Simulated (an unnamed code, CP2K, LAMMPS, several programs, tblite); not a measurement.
Energy against volume for Cd2TeS as one 4-atom ordering (R3m) on the zincblende lattice, at fixed shape and fractional coordinates, computed by several methods (PBE and r2SCAN, where shown, with plane waves in the unnamed code); the cell shown is that of r2SCAN. With free coordinates or axes held, a curve is too stiff, and on another method's shape its minimum isn't the method's own volume. Space group R3m (No. 160), trigonal; a = 4.394 Å, c = 21.608 Å in the conventional setting, 30.11 Å³ an atom. Around S lie 4 Cd at 2.54–2.63 Å; around Te lie 4 Cd at 2.78–2.83 Å; around Cd lie 3 S at 2.63 Å and 1 Te at 2.83 Å; around Cd lie 1 S at 2.54 Å and 3 Te at 2.78 Å. Computed, not measured; no magnetism was allowed, and whether the structure is a known phase isn't checked. Energies count from each curve's lowest point; fits are third-order Birch-Murnaghan.

```xyz
4
Lattice="2.1970 1.2684 7.2028 -2.1970 1.2684 7.2028 0.0000 -2.5369 7.2028" Properties=species:S:1:pos:R:3 pbc="T T T"
S     0.0000    0.0000   -0.0285
Te    0.0000    0.0000   10.8479
Cd    0.0000    0.0000   13.6817
Cd    0.0000    0.0000    2.5094
```

**Question.** PBE/SZV (CP2K), on the shape of the cell shown, gives
```csv
V (Å³/atom),E (meV/atom)
26.495,141.20
28.302,42.82
30.108,1.04
31.915,0.00
33.721,28.02
```
What equilibrium volume and bulk modulus follow?

**Answer.** V₀ = 31.05 Å³ an atom and B₀ = 52 GPa.

**Question.** GFN2-xTB (tblite), on the shape of the cell shown, as a cluster of 108 atoms at the zone centre, gives
```
V (Å³/atom)  E (meV/atom)
     26.495        184.15
     28.302         85.58
     30.108         29.10
     31.915          3.40
     33.721          0.00
```
What equilibrium volume and bulk modulus follow?

**Answer.** V₀ = 33.12 Å³ an atom and B₀ = 29 GPa. The lowest point lies at an end of the range, so the fit is barely bracketed.

PBE, on the shape of its own relaxed cell:
```tsv
V (Å³/atom)	E (meV/atom)
29.080	16.33
30.008	3.77
30.936	0.00
31.865	3.65
32.793	13.53
```
V₀ = 30.92 Å³ an atom and B₀ = 43 GPa.

CdTeZnSeHgS0.sw (LAMMPS), on the shape of its own relaxed cell:
```csv
V (Å³/atom),E (meV/atom)
27.381,17.26
28.255,4.14
29.129,0.00
30.003,3.87
30.877,15.03
```
V₀ = 29.13 Å³ an atom and B₀ = 49 GPa.

light PBE (260 eV and a coarse mesh), on the shape of the cell shown:
```tsv
V (Å³/atom)	E (meV/atom)
27.700	70.19
28.904	27.18
30.108	10.44
31.313	0.00
32.517	5.95
33.721	35.90
```
The points scatter about the fit by more than 0.3 meV an atom, since at so low a cutoff the number of plane waves jumps with the volume, so no fit is quoted.

Wall-clock times, where recorded: PBE single point in the unnamed code (11 runs, 4 atoms), 1.4 to 7.7 s each on 2 threads. They ran on Arm Neoverse V1. The hosts were shared, and the unnamed code was a development build.
